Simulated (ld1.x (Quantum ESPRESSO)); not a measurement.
# A TM potential for europium, from input to tests

Aim: build the potential from the settings below, then test how well it stands in for the atom: other configurations, scattering, ghost states and the plane-wave cutoff that it needs.

Method: ld1.x (Quantum ESPRESSO) 7.5, LDA (PW92), scalar-relativistic.

## Step 1: Settings

Typed settings, in words:

- element: europium (Eu, Z = 63)
- type: norm-conserving Troullier–Martins (Kleinman–Bylander form)
- frozen core: [Xe]
- valence charge: 9
- reference configuration: 4f7 5d0 6s1 6p0 (charge +1)
- partial waves: 6s (bound): rc 2.85 bohr; 6p (bound, empty): rc 4.20 bohr; 5d (bound, empty): rc 2.25 bohr; 4f (bound): rc 1.25 bohr
- local potential: all-electron potential smoothed inside 2.10 bohr (lloc = -1)
- core correction: not asked for

The outer shells as boxes (Hund's rule for the drawing; the calculation is spin-unpolarised):

```
[Xe] core
4f [↑ ][↑ ][↑ ][↑ ][↑ ][↑ ][↑ ]
5d [  ][  ][  ][  ][  ]
6s [↑ ]
6p [  ][  ][  ]
```

The nodes and maxima of the atom's own shells, from an earlier all-electron run, set the scale for the radii.

All-electron outer shells of the reference configuration (LDA (PW92), scalar-relativistic, ld1.x):

| shell | level (eV) | outermost node (bohr) | outermost maximum (bohr) |
| --- | --- | --- | --- |
| 5s | -51.12 | 0.67 | 1.23 |
| 5p | -30.18 | 0.72 | 1.39 |
| 4f | -9.18 | – | 0.59 |
| 6s | -8.79 | 1.66 | 3.34 |
| 5d | -7.37 | 0.82 | 2.08 |
| 6p | -5.48 | 1.99 | 4.29 |

## Step 2: Generating the potential

Contents of Eu.in:

```
 &input
   title='Eu', zed=63., rel=1, dft='PW', iswitch=3,
   config='[Xe] 4f7 5d0 6s1 6p0',
   nld=4, rlderiv=4.55, eminld=-3.0, emaxld=5.0, deld=0.02
 /
 &inputp
   pseudotype=2, tm=.true., lloc=-1, rcloc=2.10,
   nlcc=.false.,
   file_pseudopw='Eu.UPF', file_wfcaegen='ae.wfc', file_wfcncgen='nc.wfc', file_beta='beta', file_chi='chi'
 /
4
6S  1  0   1.00   0.00  2.85  2.85  0.0
6P  2  1   0.00   0.00  4.20  4.20  0.0
5D  3  2   0.00   0.00  2.25  2.25  0.0
4F  4  3   7.00   0.00  1.25  1.25  0.0
 &test
   configts(1)='4f7 5d0 6s1 6p0'
 /
```

Started as:

```sh
$ ld1.x < Eu.in > Eu.out
```

What the program wrote to Eu.out (without the banner and most projector matrices):

```text
     Program LD1 v.7.5
     --------------------------- All-electron run ----------------------------

     Eu
     scalar relativistic calculation

     atomic number is 63.00
     dft =PW   lsd =0 sic =0 latt =0  beta=0.20 tr2=1.0E-14
     Exchange-correlation= PW
                           (   1   4   0   0   0   0   0)
     mesh =1261 r(mesh) = 100.16965 a.u. xmin = -7.00 dx = 0.01250
     1 Ry =  13.60569312 eV, c = 137.03599908

     n l     nl                  e(Ry)          e(Ha)          e(eV)
     1 0     1S 1( 2.00)     -3552.2928     -1776.1464    -48331.4053
     2 0     2S 1( 2.00)      -583.7950      -291.8975     -7942.9351
     2 1     2P 1( 6.00)      -520.4152      -260.2076     -7080.6094
     3 0     3S 1( 2.00)      -128.7830       -64.3915     -1752.1816
     3 1     3P 1( 6.00)      -109.0592       -54.5296     -1483.8261
     4 0     4S 1( 2.00)       -25.8957       -12.9479      -352.3293
     4 1     4P 1( 6.00)       -19.4040        -9.7020      -264.0044
     3 2     3D 1(10.00)       -82.6325       -41.3163     -1124.2729
     5 0     5S 1( 2.00)        -3.7576        -1.8788       -51.1244
     5 1     5P 1( 6.00)        -2.2183        -1.1091       -30.1813
     4 2     4D 1(10.00)       -10.3597        -5.1799      -140.9510
     4 3     4F 1( 7.00)        -0.6749        -0.3375        -9.1827
     5 2     5D 1( 0.00)        -0.5417        -0.2709        -7.3706
     6 0     6S 1( 1.00)        -0.6458        -0.3229        -8.7869
     6 1     6P 1( 0.00)        -0.4027        -0.2014        -5.4797

     final scf error:  5.9E-15 reached in  33 iterations

     Etot =  -21672.903842 Ry,  -10836.451921 Ha, -294874.878759 eV

     Ekin =   23215.083826 Ry,   11607.541913 Ha,  315857.306365 eV
     Encl =  -52814.351925 Ry,  -26407.175962 Ha, -718575.864778 eV
     Eh   =    8395.261809 Ry,    4197.630904 Ha,  114223.355854 eV
     Exc  =    -468.897552 Ry,    -234.448776 Ha,   -6379.676200 eV

     normalization and overlap integrals

     s(1S/1S) =  1.000000  <r> =   0.0223  <r2> =    0.0007  r(max) =   0.0142
     s(2S/2S) =  1.000000  <r> =   0.0952  <r2> =    0.0107  r(max) =   0.0806
     s(2P/2P) =  1.000000  <r> =   0.0839  <r2> =    0.0086  r(max) =   0.0652
     s(3S/3S) =  1.000000  <r> =   0.2498  <r2> =    0.0713  r(max) =   0.2304
     s(3P/3P) =  1.000000  <r> =   0.2482  <r2> =    0.0714  r(max) =   0.2247
     s(4S/4S) =  1.000000  <r> =   0.5664  <r2> =    0.3621  r(max) =   0.5256
     s(4P/4P) =  1.000000  <r> =   0.5998  <r2> =    0.4093  r(max) =   0.5526
     s(3D/3D) =  1.000000  <r> =   0.2260  <r2> =    0.0601  r(max) =   0.1839
     s(5S/5S) =  1.000000  <r> =   1.3791  <r2> =    2.1425  r(max) =   1.2298
     s(5P/5P) =  1.000000  <r> =   1.6270  <r2> =    3.0134  r(max) =   1.3936
     s(4D/4D) =  1.000000  <r> =   0.6546  <r2> =    0.4976  r(max) =   0.5737
     s(4F/4F) =  1.000000  <r> =   0.9663  <r2> =    1.2892  r(max) =   0.5882
     s(5D/5D) =  1.000000  <r> =   2.8044  <r2> =    9.4114  r(max) =   2.0790
     s(6S/6S) =  1.000000  <r> =   3.8098  <r2> =   16.3013  r(max) =   3.3430
     s(6P/6P) =  1.000000  <r> =   4.8501  <r2> =   26.4311  r(max) =   4.2925

     ------------------------ End of All-electron run ------------------------

     --------------------- Generating NC pseudopotential ---------------------

      Generating local potential from pseudized AE potential:
      Matching radius rcloc =   2.1000

      Local pseudo, rcloc= 2.079 Estimated cut-off energy=     5.59 Ry

      Wfc   6S  rcut= 2.877  Using Troullier-Martins method

      Wfc   6P  rcut= 4.187  Using Troullier-Martins method

      Wfc   5D  rcut= 2.241  Using Troullier-Martins method

      Wfc   4F  rcut= 1.261  Using Troullier-Martins method

     ------------------- End of pseudopotential generation -------------------

     [... the all-electron block is printed once more ...]


     Computing logarithmic derivative in   4.54094
     Computing logarithmic derivative in   4.54094
     Computing the partial wave expansion
     R is outside the sphere for l=    0 j= 0.00
     R is outside the sphere for l=    1 j= 0.00
     R is outside the sphere for l=    2 j= 0.00
     R is outside the sphere for l=    3 j= 0.00

     ---------------------- Testing the pseudopotential ----------------------

     Eu
     scalar relativistic calculation

     atomic number is 63.00   valence charge is  9.00
     dft =PW   lsd =0 sic =0 latt =0  beta=0.20 tr2=1.0E-14
     mesh =1261 r(mesh) = 100.16965 xmin = -7.00 dx = 0.01250

     n l     nl             e AE (Ry)        e PS (Ry)    De AE-PS (Ry)
     4 3     4F   1( 7.00)       -0.67492       -0.67490       -0.00002
     3 2     5D   1( 0.00)       -0.54173       -0.54173       -0.00000
     1 0     6S   1( 1.00)       -0.64583       -0.64583        0.00000
     2 1     6P   1( 0.00)       -0.40275       -0.40275        0.00000

     eps = 1.1E-17  iter = 11

     Etot =  -21672.903842 Ry,  -10836.451921 Ha, -294874.878759 eV
     Etotps =   -52.952613 Ry,     -26.476306 Ha,    -720.456999 eV

     Ekin =     187.048688 Ry,      93.524344 Ha,    2544.927048 eV
     Encl =    -146.049483 Ry,     -73.024742 Ha,   -1987.104453 eV
     Ehrt =      50.743696 Ry,      25.371848 Ha,     690.403161 eV
     Ecxc =     -10.090795 Ry,      -5.045398 Ha,    -137.292265 eV
     Epseu=    -134.604718 Ry,     -67.302359 Ha,   -1831.390491 eV

     ---------------------- End of pseudopotential test ----------------------
```

Run time: 3.5 s. Hardware: 1 thread of Neoverse-V2, shared host. This counts the later configuration tests of the new file too.

Partial waves on a coarse radial grid (AE all-electron, PS pseudo):

| r (bohr) | 4f AE | 4f PS | 6s AE | 6s PS |
| --- | --- | --- | --- | --- |
| 0.210 | 0.3789 | 0.0922 | -0.1101 | 0.0234 |
| 0.420 | 0.9185 | 0.7224 | 0.1735 | 0.0470 |
| 0.630 | 1.0229 | 1.1617 | 0.0296 | 0.0710 |
| 0.840 | 0.9218 | 0.9987 | -0.1990 | 0.0956 |
| 1.050 | 0.7757 | 0.7812 | -0.2880 | 0.1217 |
| 1.260 | 0.6381 | 0.6381 | -0.2453 | 0.1506 |
| 1.470 | 0.5220 | 0.5220 | -0.1278 | 0.1842 |
| 1.680 | 0.4276 | 0.4276 | 0.0174 | 0.2253 |
| 1.890 | 0.3518 | 0.3518 | 0.1612 | 0.2764 |
| 2.100 | 0.2910 | 0.2910 | 0.2885 | 0.3382 |
| 2.310 | 0.2420 | 0.2420 | 0.3928 | 0.4073 |
| 2.520 | 0.2022 | 0.2022 | 0.4730 | 0.4749 |
| 2.730 | 0.1698 | 0.1698 | 0.5302 | 0.5303 |
| 2.940 | 0.1432 | 0.1432 | 0.5672 | 0.5672 |
| 3.150 | 0.1213 | 0.1213 | 0.5870 | 0.5870 |
| 3.360 | 0.1030 | 0.1030 | 0.5926 | 0.5926 |
| 3.570 | 0.0877 | 0.0877 | 0.5867 | 0.5867 |
| 3.780 | 0.0749 | 0.0749 | 0.5719 | 0.5719 |
| 3.990 | 0.0640 | 0.0640 | 0.5503 | 0.5503 |
| 4.200 | 0.0548 | 0.0548 | 0.5238 | 0.5238 |
| 4.410 | 0.0470 | 0.0470 | 0.4938 | 0.4938 |
| 4.620 | 0.0403 | 0.0403 | 0.4618 | 0.4618 |
| 4.830 | 0.0346 | 0.0346 | 0.4288 | 0.4288 |
| 5.040 | 0.0297 | 0.0297 | 0.3956 | 0.3956 |
| 5.250 | 0.0255 | 0.0255 | 0.3629 | 0.3629 |
| 5.460 | 0.0219 | 0.0219 | 0.3312 | 0.3312 |

(Part 1 of 2 ends here.)
